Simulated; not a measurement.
# C2H7BS2, SMILES CB(C)SS: vertical energies of changing the electron count

With the program's Python interface.

The cells in order, each with its output:

In [1]:
```python
import dft as az
from ase import Atoms
```

In [2]:
```python
SETTINGS = {
    "basis_set": "def2-SVPD",
    "functional": "pbe0",
}


def energy(molecule, charge=0, unpaired=0):
    calc = (
        molecule.calculation()
        .basis(gaussian=SETTINGS["basis_set"])
        .functional(SETTINGS["functional"])
    )
    if charge:
        calc = calc.charge(charge)
    if unpaired:
        calc = calc.spin("collinear", total=unpaired)
    report = calc.run(threads=1, pin="off").report
    if report["published_state_doubts"]:
        print("  doubts:", report["published_state_doubts"])
    return report["free_energy_ev"]

atoms = Atoms(["C", "B", "C", "S", "S", "H", "H", "H", "H", "H", "H", "H"], positions=[
    (-1.3537, -0.9374, 0.2564),
    (-0.0808, -0.235, -0.3329),
    (1.2825, -0.4864, 0.3754),
    (-0.0831, 0.8702, -1.87),
    (-0.468, 2.6056, -0.7188),
    (-1.5678, -0.5259, 1.2828),
    (-1.2708, -1.9948, 0.2444),
    (-2.2344, -0.5883, -0.3868),
    (1.2667, -0.1033, 1.4769),
    (2.1272, 0.051, -0.1224),
    (1.5272, -1.5746, 0.4124),
    (0.9319, 2.8638, -0.5836),
])
system = az.Crystal.molecule_from_ase(atoms)
```

In [3]:
```python
# delta-SCF style differences, no relaxation
parent = energy(system, 0, 0)
cation = energy(system, 1, 1)
print(f"E(N)   = {parent:.5f} eV")
print(f"E(N-1) = {cation:.5f} eV  (1 unpaired)")
print(f"vertical ionisation energy {cation - parent:.3f} eV")
anion = energy(system, -1, 1)
print(f"E(N+1) = {anion:.5f} eV  (1 unpaired)")
print(f"vertical electron affinity {parent - anion:.3f} eV" + ("" if anion < parent else " (unbound in this basis)"))
print(f"fundamental gap IP - EA = {cation + anion - 2 * parent:.3f} eV")
```
```text
E(N)   = -24516.02568 eV
E(N-1) = -24507.13454 eV  (1 unpaired)
vertical ionisation energy 8.891 eV
E(N+1) = -24516.48847 eV  (1 unpaired)
vertical electron affinity 0.463 eV
fundamental gap IP - EA = 8.428 eV
```

At this unrelaxed geometry removing an electron costs 8.89 eV and adding one releases 0.46 eV.

Caveats:
- Total energies depend on the basis set; only differences at equal settings carry meaning.
- The geometry is a force-field or estimated start, not a minimum of this method, and the basis set is short of its limit. All parts are taken at fixed geometry, without zero-point energy. At an unrelaxed start these energies can be a whole eV from those at the minimum, and a small affinity can change sign.
- It ran for 45 s on 1 thread of Arm Neoverse V2, with other jobs on the host, peak memory 0.65 GiB.
